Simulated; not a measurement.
**B: what a guessed cell relaxes into**

Aim: relax a trial structure of B and see where it ends, then test the end with a random kick.

Program: an electronic-structure code. Level of theory: DFT PBE, scalar-relativistic, plane waves, PAW. These are calculated values, not measurements.

### Step 1. Starting point

Symmetry: P4/mmm, No. 123, tetragonal system. The conventional cell has a = 2.077 Å, b = 2.077 Å, c = 16.000 Å, α = 90.00°, β = 90.00°, γ = 90.00°. Around B (site symmetry 4mm) lie 1 B at 1.31 Å.

Structure file:

```
B
1.0
     2.07728    0.00000    0.00000
     0.00000    2.07728    0.00000
     0.00000    0.00000   16.00000
B
2
Cartesian
  0.0000 0.0000 8.6533
  0.0000 0.0000 7.3467
```

The cell is invented: random sheet by layer group and Wyckoff sites. Lengths come from tabulated atomic sizes and are only a guess.

Only a and b are periodic; c spans vacuum, so the box's volume, pressure and space group aren't properties of the sheet.

### Step 2. Probe: one point on a coarse mesh

Input file input.yaml:

```yaml
crystal:
  lattice:
    - [2.077284, 0.0, 0.0]
    - [0.0, 2.077284, 0.0]
    - [0.0, 0.0, 16.0]
  atoms:
    - { symbol: B, position: [0.0, 0.0, 0.54083357] }
    - { symbol: B, position: [0.0, 0.0, 0.45916643] }
  periodic: [true, true, false]
basis:
  ecutwfc: 420
kpoints:
  mp_grid: { grid: [8, 8, 1] }
hamiltonian:
  xc: pbe
scf:
  occupations: { method: gaussian, width: 0.1 }
  lower_state_search: "off"
output:
  forces: true
  stress: true
  eigenvalues: true
```

Started as:

```bash
dft run input.yaml --threads 1 --pin off --max-ram 2048MiB --backend cpu --events-out ev --progress --plain --runs-dir out
```

The program printed (excerpt; [...] marks lines left out):

```text
Warning: crystal.periodic: the lattice vector that does not repeat stood 0.000° off the slab's normal, 16.000 Å along it as the deck builds it. The run solves the slab on a vector along the normal, 26.413 Å long, with every atom where it was (on the deck's vector they left 14.69 Å outside [...]
Warning: RAYON_NUM_THREADS=1 ignored (pool sized by the plan → 1); use --threads N
[...]
Pseudopotentials: kind: paw
Pseudopotential: B, paw, valence charge 3, recommended cutoff 420 eV (normal), B.paw
Functional definition: PBE
[...]
Crystal: 2 atoms, lattice volume = 113.976 Å³
Basis set: ecut = 420 eV, 2261 PW (Γ), exchange–correlation on 30×30×360 points (8 copies of the dense FFT grid, shifted against one another)
Bands: 7, of which v1, the nominal top of the filled ones, is band 3 counted from 1 (2 counted from 0)
Symmetry: 16 space group operations
[...]
SCF iter   6: F=-306.232566 eV  HF=-306.232566 eV  |F-HF|=2.67e-8  |Δ(HF+E_count)|=   2.71e-7  Δρ=2.14e-6  dr2=1.02e-8  ethr=1.67e-9  ⟨swp⟩=11.6  Hψ=815  notcnv=0
[...]
SCF converged after 6 iterations
Free energy (F): -306.232566 eV
[...]
E sigma→0 (E₀):  -306.230064 eV
Entropy (-TS):   -0.005004 eV (-2.502 meV/atom)
Fermi energy:    -5.260800 eV
[...]
--- Forces (eV/Å), atoms counted from 1 ---
  atom   1  B      0.00000000     0.00000000    15.30939361
  atom   2  B      0.00000000     0.00000000   -15.30939361
[...]
--- 2D stress c σ (N/m, compression-positive) ---
      -12.995013       0.000000       0.000000
        0.000000     -12.995013       0.000000
        0.000000       0.000000       0.000000
  P = ½ c Tr σ = -12.9950 N/m
--- Band table (eV; the first three rows and the last of 15) ---
  k-point 0: bands = ["-20.0322", "-12.6540", "-8.9819", "-0.7079 (-0.7090°)", "-0.3179 (-0.3257°)", "0.5662", "0.7128"]
[...]
  ° read free of the cell's end (the report's vacuum.weakly_bound_levels)
```

Run time: 1.1 s. Hardware: 1 thread of AMD EPYC 7R13 (Zen 3), shared host; peak memory 0.36 GiB.

Read-out: largest force 15.31 eV/Å, gap on this mesh none (metal). A guess like this is first relaxed loosely on the coarse mesh.

### Step 3. Rough relaxation on the coarse mesh

input.yaml: that of step 2 with these lines changed.

```diff
@@ -22 +22,6 @@
   eigenvalues: true
+relax:
+  adjacent_minimum: "off"
+  f_tol: 0.04
+  max_steps: 70
+  cell: { stress_2d_tol: 0.16 }
```

Started as:

```bash
dft run input.yaml --threads 1 --pin off --max-ram 2048MiB --backend cpu --events-out ev --progress --plain --runs-dir out
```

The program printed:

```text
Warning: crystal.periodic: the lattice vector that does not repeat stood 0.000° off the slab's normal, 16.000 Å along it as the deck builds it. The run solves the slab on a vector along the normal, 26.413 Å long, with every atom where it was (on the deck's vector they left 14.69 Å outside them, and the widest stretch free of ions among them is 1.31 Å). A fractional position that the run reports is one of the run's cell, which starts as this one, and not of the deck's: it goes into a deck with that cell's vectors. The slab on that cell runs as it stands in a deck that lists each atom with its symbol and moment, types crystal.periodic and leaves out crystal.checkpoint, crystal.saddle_side, crystal.structure_sha256, crystal.space_group, crystal.setting, crystal.reduce_to_primitive, crystal.supercell, crystal.defects and each atom's wyckoff. Where those keys changed the vectors of the plane, lay the indices of each lattice_plane and lattice_line anew on these rows. Along the normal they count this vector already. An outside_sphere can name other atoms there (type this run's as sites). In the order of the run's atom list the slab is: crystal.lattice: [[2.077284, 0.0, 0.0], [0.0, 2.077284, 0.0], [0.0, 0.0, 26.41334848]]; position: [0.0, 0.0, 0.3276122725050269]; position: [0.0, 0.0, 0.2781420494854274];
Warning: RAYON_NUM_THREADS=1 ignored (pool sized by the plan → 1); use --threads N
crystal.periodic: the lattice vector that does not repeat stood 0.000° off the slab's normal, 16.000 Å along it as the deck builds it. The run solves the slab on a vector along the normal, 26.413 Å long, with every atom where it was (on the deck's vector they left 14.69 Å outside them, and the widest stretch free of ions among them is 1.31 Å). A fractional position that the run reports is one of the run's cell, which starts as this one, and not of the deck's: it goes into a deck with that cell's vectors. The slab on that cell runs as it stands in a deck that lists each atom with its symbol and moment, types crystal.periodic and leaves out crystal.checkpoint, crystal.saddle_side, crystal.structure_sha256, crystal.space_group, crystal.setting, crystal.reduce_to_primitive, crystal.supercell, crystal.defects and each atom's wyckoff. Where those keys changed the vectors of the plane, lay the indices of each lattice_plane and lattice_line anew on these rows. Along the normal they count this vector already. An outside_sphere can name other atoms there (type this run's as sites). In the order of the run's atom list the slab is: crystal.lattice: [[2.077284, 0.0, 0.0], [0.0, 2.077284, 0.0], [0.0, 0.0, 26.41334848]]; position: [0.0, 0.0, 0.3276122725050269]; position: [0.0, 0.0, 0.2781420494854274];
Engine: dft, x86_64-unknown-linux-gnu
[... 3 set-up lines as earlier in the session ...]
  parameter kappa = 0.804
  parameter beta = 0.06672455060314922
  exchange = pbe_x(kappa = kappa, mu = beta*pi^2/3)
  correlation = pbe_c(beta = beta)
Crystal: 2 atoms, lattice volume = 113.976 Å³
Basis set: ecut = 420 eV, 2261 PW (Γ), exchange–correlation on 30×30×360 points (8 copies of the dense FFT grid, shifted against one another)
Bands: 7, of which v1, the nominal top of the filled ones, is band 3 counted from 1 (2 counted from 0)
[... 1 set-up line as earlier in the session ...]
Space group: P4/mmm (ITA 123), of the structure as read, at distance tolerance 4.8e-5 Å
k-points: 15 of 64
Non-local potential: B, projectors of the file, l = 0: 2, l = 1: 2, l = 2: 1
PAW form: soft (Blöchl's): semilocal exchange-correlation on the pseudo side does not see the compensation charge
PAW one-centre angular grid: B, 110 points (default); XC on 64 Gauss nodes
Initial density: superposition of atomic densities (neutral atoms: chi_scale 0, normalization atom), corrected by the library's trained network
Initial wavefunctions: pseudopotential atomic-orbital guess
Functional: x = pbe(κ = 0.804, μ = 0.2195149727645171), c = pbe(β = 0.06672455060314922)
SCF iter   1: F=—  HF=-306.238145 eV  |F-HF|=—  |Δ(HF+E_count)|=         —  Δρ=4.97e-3  dr2=2.84e-2  ethr=1.77e-3  ⟨swp⟩=9.5  Hψ=1243  notcnv=0
preconditioner: auto → LDOS  [insulator: Δε(μ)=0.238 eV  Ē_g=11.206 eV  σ=0.100 eV  W_gap=0.55  n_scr=14 (ndim 8)  ℏωp=8.5 eV  f_vac=0.780  D(μ)=0.90/eV (n_scr^D=10)  ε∞_Penn≈1.6  β→1.0]
SCF iter   2: F=—  HF=-306.237015 eV  |F-HF|=—  |Δ(HF+E_count)|=   1.13e-3  Δρ=2.93e-3  dr2=1.51e-2  ethr=4.73e-4  ⟨swp⟩=3.2  Hψ=359  notcnv=0  defer=1
SCF iter   3: F=—  HF=-306.232537 eV  |F-HF|=—  |Δ(HF+E_count)|=   4.48e-3  Δρ=3.78e-4  dr2=3.46e-4  ethr=2.52e-4  ⟨swp⟩=2.9  Hψ=221  notcnv=0  defer=1
SCF iter   4: F=—  HF=-306.232549 eV  |F-HF|=—  |Δ(HF+E_count)|=   1.14e-5  Δρ=9.62e-5  dr2=1.56e-5  ethr=5.77e-6  ⟨swp⟩=3.1  Hψ=189  notcnv=0  defer=1
SCF iter   5: F=—  HF=-306.232566 eV  |F-HF|=—  |Δ(HF+E_count)|=   1.74e-5  Δρ=1.58e-5  dr2=4.62e-7  ethr=2.59e-7  ⟨swp⟩=3.1  Hψ=174  notcnv=0  defer=1
iter 6 did not close the SCF: its close was put off until two iterations running show no level that it waits for move by more than its bar (scf_convergence_deferred on its scf_iter line)
SCF iter   6: F=-306.232566 eV  HF=-306.232566 eV  |F-HF|=2.67e-8  |Δ(HF+E_count)|=   2.72e-7  Δρ=2.14e-6  dr2=1.02e-8  ethr=1.67e-9  ⟨swp⟩=11.6  Hψ=815  notcnv=0
iter 7 did not close the SCF: its close was put off until two iterations running show no level that it waits for move by more than its bar (scf_convergence_deferred on its scf_iter line)
SCF iter   7: F=-306.232566 eV  HF=-306.232566 eV  |F-HF|=1.21e-9  |Δ(HF+E_count)|=   2.96e-8  Δρ=4.10e-7  dr2=1.81e-10  ethr=1.69e-10  ⟨swp⟩=4.4  Hψ=498  notcnv=0
SCF iter   8: F=-306.232566 eV  HF=-306.232566 eV  |F-HF|=1.05e-10  |Δ(HF+E_count)|=   1.14e-9  Δρ=6.01e-8  dr2=6.88e-12  ethr=3.02e-12  ⟨swp⟩=2.1  Hψ=376  notcnv=0
SCF 1 converged in 8 iterations: F = -306.232566 eV  dr2 = 6.88e-12
relax step   1: F+E_penalty+E_count = -306.23256634 eV  Δ(F+E_penalty+E_count) = +0.000e0 eV  max|allowed force component| = 1.531e1 eV/Å  Δτ_max = 0.0000 Å  P = -12.994 N/m  Ω = 113.976 Å³  fix = [c, alpha, beta]  reactions: c +0.000 N/m  (8 SCF iters, dr2 threshold 1.00e-7 eV, accepted)
Crystal: 2 atoms, lattice volume = 103.650 Å³
Basis set: ecut = 420 eV, 2093 PW (Γ), exchange–correlation on 30×30×360 points (8 copies of the dense FFT grid, shifted against one another)
Initial density: handed on by an earlier stage of this run
Initial wavefunctions: those handed on with the density
SCF iter   1: F=—  HF=-308.680061 eV  |F-HF|=—  |Δ(HF+E_count)|=         —  Δρ=2.59e-2  dr2=5.16e-1  ethr=3.10e-3  ⟨swp⟩=7.7  Hψ=1118  notcnv=0
preconditioner: auto → LDOS  [insulator: Δε(μ)=0.504 eV  Ē_g=11.523 eV  σ=0.100 eV  W_gap=0.76  n_scr=14 (ndim 8)  ℏωp=8.9 eV  f_vac=0.767  D(μ)=0.59/eV (n_scr^D=8)  ε∞_Penn≈1.6  β→1.0]
SCF iter   2: F=—  HF=-308.689987 eV  |F-HF|=—  |Δ(HF+E_count)|=   9.93e-3  Δρ=1.84e-2  dr2=6.51e-1  ethr=3.10e-3  ⟨swp⟩=3.6  Hψ=414  notcnv=0  defer=1
SCF iter   3: F=—  HF=-308.514382 eV  |F-HF|=—  |Δ(HF+E_count)|=   1.76e-1  Δρ=1.48e-3  dr2=1.53e-3  ethr=3.10e-3  ⟨swp⟩=3.3  Hψ=328  notcnv=0  defer=1
SCF iter   4: F=—  HF=-308.514676 eV  |F-HF|=—  |Δ(HF+E_count)|=   2.94e-4  Δρ=3.20e-4  dr2=8.37e-5  ethr=2.55e-5  ⟨swp⟩=3.3  Hψ=285  notcnv=0  defer=1
SCF iter   5: F=—  HF=-308.514780 eV  |F-HF|=—  |Δ(HF+E_count)|=   1.04e-4  Δρ=5.64e-5  dr2=5.48e-6  ethr=1.39e-6  ⟨swp⟩=2.8  Hψ=180  notcnv=0  defer=1
iter 6 did not close the SCF: its close was put off until two iterations running show no level that it waits for move by more than its bar (scf_convergence_deferred on its scf_iter line)
SCF iter   6: F=-308.514781 eV  HF=-308.514781 eV  |F-HF|=6.83e-8  |Δ(HF+E_count)|=   1.37e-6  Δρ=1.03e-5  dr2=1.68e-7  ethr=3.33e-9  ⟨swp⟩=10.5  Hψ=933  notcnv=0
iter 7 did not close the SCF: its close was put off until two iterations running show no level that it waits for move by more than its bar (scf_convergence_deferred on its scf_iter line)
SCF iter   7: F=-308.514781 eV  HF=-308.514781 eV  |F-HF|=8.61e-10  |Δ(HF+E_count)|=   8.27e-9  Δρ=1.14e-6  dr2=1.93e-9  ethr=2.80e-9  ⟨swp⟩=5.5  Hψ=568  notcnv=0
SCF iter   8: F=-308.514781 eV  HF=-308.514781 eV  |F-HF|=8.33e-11  |Δ(HF+E_count)|=  1.03e-10  Δρ=1.14e-7  dr2=1.41e-11  ethr=3.21e-11  ⟨swp⟩=2.7  Hψ=406  notcnv=0
SCF 2 converged in 8 iterations: F = -308.514781 eV  dr2 = 1.41e-11
relax step   2: F+E_penalty+E_count = -308.51478104 eV  Δ(F+E_penalty+E_count) = -2.282e0 eV  max|allowed force component| = 6.072e0 eV/Å  Δτ_max = 0.0951 Å  P = -17.234 N/m  Ω = 103.650 Å³  energy of the carried Pulay correction = +2.517e-3 eV  fix = [c, alpha, beta]  reactions: c +0.000 N/m  (8 SCF iters, dr2 threshold 2.00e-7 eV, accepted)
Crystal: 2 atoms, lattice volume = 93.261 Å³
Basis set: ecut = 420 eV, 1765 PW (Γ), exchange–correlation on 30×30×360 points (8 copies of the dense FFT grid, shifted against one another)
iter 1 solved again at ethr=1.54e-3 eV; its pass at ethr=3.10e-3 eV (dr2=9.23e-2 eV) is discarded
SCF iter   1: F=—  HF=-309.385041 eV  |F-HF|=—  |Δ(HF+E_count)|=         —  Δρ=1.10e-2  dr2=9.32e-2  ethr=1.54e-3  ⟨swp⟩=1.0  Hψ=1363  notcnv=0
preconditioner: auto → LDOS  [insulator: Δε(μ)=0.345 eV  Ē_g=12.229 eV  σ=0.100 eV  W_gap=0.75  n_scr=14 (ndim 8)  ℏωp=9.4 eV  f_vac=0.767  D(μ)=0.56/eV (n_scr^D=8)  ε∞_Penn≈1.6  β→1.0]
SCF iter   2: F=—  HF=-309.350430 eV  |F-HF|=—  |Δ(HF+E_count)|=   3.46e-2  Δρ=2.29e-3  dr2=6.73e-3  ethr=1.54e-3  ⟨swp⟩=3.7  Hψ=258  notcnv=0
SCF iter   3: F=—  HF=-309.350843 eV  |F-HF|=—  |Δ(HF+E_count)|=   4.13e-4  Δρ=1.27e-3  dr2=2.95e-3  ethr=1.12e-4  ⟨swp⟩=3.7  Hψ=297  notcnv=0
SCF iter   4: F=—  HF=-309.350265 eV  |F-HF|=—  |Δ(HF+E_count)|=   5.78e-4  Δρ=2.78e-4  dr2=7.35e-5  ethr=4.92e-5  ⟨swp⟩=2.5  Hψ=197  notcnv=0
SCF iter   5: F=—  HF=-309.350313 eV  |F-HF|=—  |Δ(HF+E_count)|=   4.79e-5  Δρ=6.25e-5  dr2=3.79e-6  ethr=1.22e-6  ⟨swp⟩=2.8  Hψ=180  notcnv=0
iter 6 did not close the SCF: its close was put off until two iterations running show no level that it waits for move by more than its bar (scf_convergence_deferred on its scf_iter line)
SCF iter   6: F=-309.350317 eV  HF=-309.350317 eV  |F-HF|=1.30e-7  |Δ(HF+E_count)|=   4.18e-6  Δρ=7.25e-6  dr2=4.94e-8  ethr=3.33e-9  ⟨swp⟩=10.7  Hψ=949  notcnv=0
iter 7 did not close the SCF: its close was put off until two iterations running show no level that it waits for move by more than its bar (scf_convergence_deferred on its scf_iter line)
SCF iter   7: F=-309.350317 eV  HF=-309.350317 eV  |F-HF|=3.06e-9  |Δ(HF+E_count)|=   1.34e-7  Δρ=6.66e-7  dr2=4.64e-10  ethr=8.23e-10  ⟨swp⟩=5.5  Hψ=560  notcnv=0
iter 8 did not close the SCF: its close was put off until two iterations running show no level that it waits for move by more than its bar (scf_convergence_deferred on its scf_iter line)
SCF iter   8: F=-309.350317 eV  HF=-309.350317 eV  |F-HF|=4.27e-11  |Δ(HF+E_count)|=   3.10e-9  Δρ=4.06e-8  dr2=1.23e-12  ethr=7.74e-12  ⟨swp⟩=3.1  Hψ=456  notcnv=0
SCF iter   9: F=-309.350317 eV  HF=-309.350317 eV  |F-HF|=0.00e0  |Δ(HF+E_count)|=  3.89e-11  Δρ=5.55e-9  dr2=3.18e-14  ethr=1.00e-12  ⟨swp⟩=1.3  Hψ=323  notcnv=0
SCF 3 converged in 9 iterations: F = -309.350317 eV  dr2 = 3.18e-14
relax step   3: F+E_penalty+E_count = -309.35031707 eV  Δ(F+E_penalty+E_count) = -8.355e-1 eV  max|allowed force component| = 1.791e0 eV/Å  Δτ_max = 0.0672 Å  P = -6.849 N/m  Ω = 93.261 Å³  energy of the carried Pulay correction = +5.304e-3 eV  fix = [c, alpha, beta]  reactions: c +0.000 N/m  (9 SCF iters, dr2 threshold 2.00e-7 eV, accepted)
[... 17 lines left out ...]
relax step   4: F+E_penalty+E_count = -309.44460523 eV  Δ(F+E_penalty+E_count) = -9.429e-2 eV  max|allowed force component| = 3.492e-1 eV/Å  Δτ_max = 0.0307 Å  P = +2.618 N/m  Ω = 88.053 Å³  energy of the carried Pulay correction = +6.810e-3 eV  fix = [c, alpha, beta]  reactions: c +0.000 N/m  (9 SCF iters, dr2 threshold 2.00e-7 eV, accepted)
[... 14 lines left out ...]
relax step   5: F+E_penalty+E_count = -309.45255361 eV  Δ(F+E_penalty+E_count) = -7.948e-3 eV  max|allowed force component| = 1.027e-1 eV/Å  Δτ_max = 0.0083 Å  P = +0.516 N/m  Ω = 89.294 Å³  energy of the carried Pulay correction = +6.444e-3 eV  fix = [c, alpha, beta]  reactions: c +0.000 N/m  (7 SCF iters, dr2 threshold 2.00e-7 eV, accepted)
[... 13 lines left out ...]
relax step   6: F+E_penalty+E_count = -309.45300858 eV  Δ(F+E_penalty+E_count) = -4.550e-4 eV  max|allowed force component| = 3.264e-3 eV/Å  Δτ_max = 0.0035 Å  P = +0.005 N/m  Ω = 89.625 Å³  energy of the carried Pulay correction = +6.347e-3 eV  fix = [c, alpha, beta]  reactions: c +0.000 N/m  (7 SCF iters, dr2 threshold 2.00e-7 eV, accepted)
Initial wavefunctions: pseudopotential atomic-orbital guess (no wavefunctions were taken with the density)
iter 1 solved again at ethr=7.87e-7 eV; its pass at ethr=3.10e-3 eV (dr2=4.72e-5 eV) is discarded
SCF iter   1: F=—  HF=-309.450844 eV  |F-HF|=—  |Δ(HF+E_count)|=         —  Δρ=1.24e-4  dr2=1.28e-6  ethr=7.87e-7  ⟨swp⟩=4.9  Hψ=1724  notcnv=0
preconditioner: auto → LDOS  [insulator: Δε(μ)=0.291 eV  Ē_g=12.028 eV  σ=0.100 eV  W_gap=0.75  n_scr=14 (ndim 8)  ℏωp=9.6 eV  f_vac=0.767  D(μ)=0.56/eV (n_scr^D=8)  ε∞_Penn≈1.6  β→1.0]
SCF iter   2: F=—  HF=-309.450863 eV  |F-HF|=—  |Δ(HF+E_count)|=   1.86e-5  Δρ=5.36e-6  dr2=2.67e-8  ethr=2.13e-8  ⟨swp⟩=2.7  Hψ=174  notcnv=0
SCF iter   3: F=—  HF=-309.450863 eV  |F-HF|=—  |Δ(HF+E_count)|=   2.15e-8  Δρ=2.74e-6  dr2=1.85e-8  ethr=4.45e-10  ⟨swp⟩=3.7  Hψ=210  notcnv=0
SCF iter   4: F=—  HF=-309.450863 eV  |F-HF|=—  |Δ(HF+E_count)|=   1.28e-8  Δρ=4.43e-7  dr2=7.04e-10  ethr=3.08e-10  ⟨swp⟩=2.5  Hψ=150  notcnv=0
SCF iter   5: F=-309.450863 eV  HF=-309.450863 eV  |F-HF|=3.86e-10  |Δ(HF+E_count)|=  9.04e-10  Δρ=9.81e-8  dr2=2.05e-11  ethr=2.67e-12  ⟨swp⟩=10.7  Hψ=734  notcnv=0
SCF 7 converged in 5 iterations: F = -309.450863 eV  dr2 = 2.05e-11
relax step   7: F+E_penalty+E_count = -309.45086280 eV  Δ(F+E_penalty+E_count) = +2.146e-3 eV  max|allowed force component| = 2.805e-3 eV/Å  Δτ_max = 0.0000 Å  P = -0.097 N/m  Ω = 89.625 Å³  fix = [c, alpha, beta]  reactions: c +0.000 N/m  stress off target by 9.73e-2 N/m on what of the cell is left free  SCF on the basis re-selected at this cell (its energy is not comparable with the rows above)  (5 SCF iters)
basis re-selected at this cell: Δ(F+E_penalty+E_count) = +2.146e-3 eV, ΔP = -0.102 N/m vs the last step (what re-selecting the basis moved, of the pressure what is left beyond the Pulay correction that the steps carried, after the strain that the cell walked since its last selection, with what the two solves' SCF thresholds leave and, on support functions, any second-order correction that the steps lacked; it is no measure of the basis error at this ecutwfc). This SCF's stress stands 9.73e-2 N/m from its target on what of the cell is left free (relax.cell.stress_2d_tol is 1.60e-1 N/m) and its largest allowed force component is 2.81e-3 eV/Å (relax.f_tol is 4.00e-2 eV/Å): within both
SCF converged after 5 iterations
Free energy (F): -309.450863 eV
Harris-Foulkes:  -309.450863 eV  (|F-HF|=3.86e-10)
Internal energy: -309.448043 eV  (E = F + TS)
E sigma→0 (E₀):  -309.449453 eV
Entropy (-TS):   -0.002820 eV (-1.410 meV/atom)
Fermi energy:    -4.078293 eV
--- Per-component energies (eV) ---
  E_band       = -61.867463
  E_kinetic    = 93.694190
  E_local      = -5282.686370  (includes V_loc(G=0)·N_el)
  E_nonlocal   = 24.468911
  E_hartree    = 2591.214760
  E_xc         = -62.948654
  E_vxc        = -74.542395  (∫ρ·V_xc dr)
  E_paw        = -157.069116  (= ΣΔE_a)
  E_vpaw       = -5.231119  (= ΣTr[D̂ρ^β])
  E_aug_tail   = -0.000005  (compensation charges beyond the density's cutoff)
  E_ewald      = 2483.878240
  E_smearing   = -0.002820  (= −TS)
  E_closure    = 0.000000  (closes the sum)
  Σ components = -309.450863   (vs F -309.450863, Δ=0.00e0)
--- Forces (eV/Å), atoms counted from 1 ---
  atom   1  B     -0.00000000    -0.00000000    -0.00280532
  atom   2  B      0.00000000     0.00000000     0.00280532
  max |Σ_I F_I| component: 0.00e0 eV/Å
--- 2D stress c σ (N/m, compression-positive) ---
       -0.097328      -0.000000      -0.000000
       -0.000000      -0.097328      -0.000000
        0.000000       0.000000       0.000000
  P = ½ c Tr σ = -0.0973 N/m
--- Band table (eV; the first three rows and the last of 15) ---
  k-point 0: bands = ["-19.8365", "-14.6827", "-10.0146", "-1.7811 (-1.7811°)", "-0.3432 (-0.3518°)", "0.3387", "0.7614"]
  k-point 1: bands = ["-19.2923", "-14.1703", "-9.4120", "-1.2162 (-1.2162°)", "0.3240 (0.3165°)", "1.0075", "1.4386"]
  k-point 2: bands = ["-17.6707", "-12.6628", "-7.7122", "-0.1483", "0.0826", "2.4890", "2.8619"]
  k-point 14: bands = ["-5.7356", "-5.7356", "-2.1490", "-2.1490", "-0.9303", "4.9998", "5.9035"]
  ° read free of the cell's end (the report's vacuum.weakly_bound_levels)
--- Relaxed structure (6 steps of the walk, 6 accepted, 1 SCFs on fresh bases) ---
  F+E_penalty+E_count = -309.45086280 eV   max|allowed force component| = 2.805e-3 eV/Å   (the final SCF, on the basis selected at the relaxed cell)
  cell:  # Å, volume = 89.6246 Å³
    - [1.8420519574764398, 9.489189747094363e-34, 0.0]
    - [9.489189747094363e-34, 1.84205195747644, 0.0]
    - [0.0, 0.0, 26.41334848]
  atoms:
    - { symbol: B, position: [0.0, 0.0, 0.33536720082442323] }
    - { symbol: B, position: [0.0, 0.0, 0.2703871211660311] }
```

It took 10 s on 1 thread of AMD EPYC 7R13 (Zen 3), shared host; peak memory 0.38 GiB.

Relaxation path:

| step | energy from step 1 (eV/cell) | largest force component (eV/Å) | area (Å²) |
| --- | --- | --- | --- |
| 1 | 0.0000 | 15.3094 | 4.315 |
| 2 | -2.2822 | 6.0716 | 3.924 |
| 3 | -3.1178 | 1.7906 | 3.531 |
| 4 | -3.2120 | 0.3492 | 3.334 |
| 5 | -3.2200 | 0.1027 | 3.381 |
| 6 | -3.2204 | 0.0033 | 3.393 |
| 7 | -3.2183 | 0.0028 | 3.393 |

Step 1 is the start. The plane-wave basis is chosen anew at step 7, where the geometry repeats and the energy can jump. The program itself set the box along c to 26.4 Å, to cut off the images.

|  | before | after |
| --- | --- | --- |
| a (Å) | 2.077 | 1.842 |
| b (Å) | 2.077 | 1.842 |
| γ (°) | 90.0 | 90.0 |
| area (Å²/atom) | 2.16 | 1.70 |
| thickness between outermost nuclei (Å) | 1.31 | 1.72 |
| shortest distance (Å) | 1.307 | 1.716 |
| layer group | p4/mmm (No. 61) | p4/mmm (No. 61) |

(Continued in part 2 of 4.)
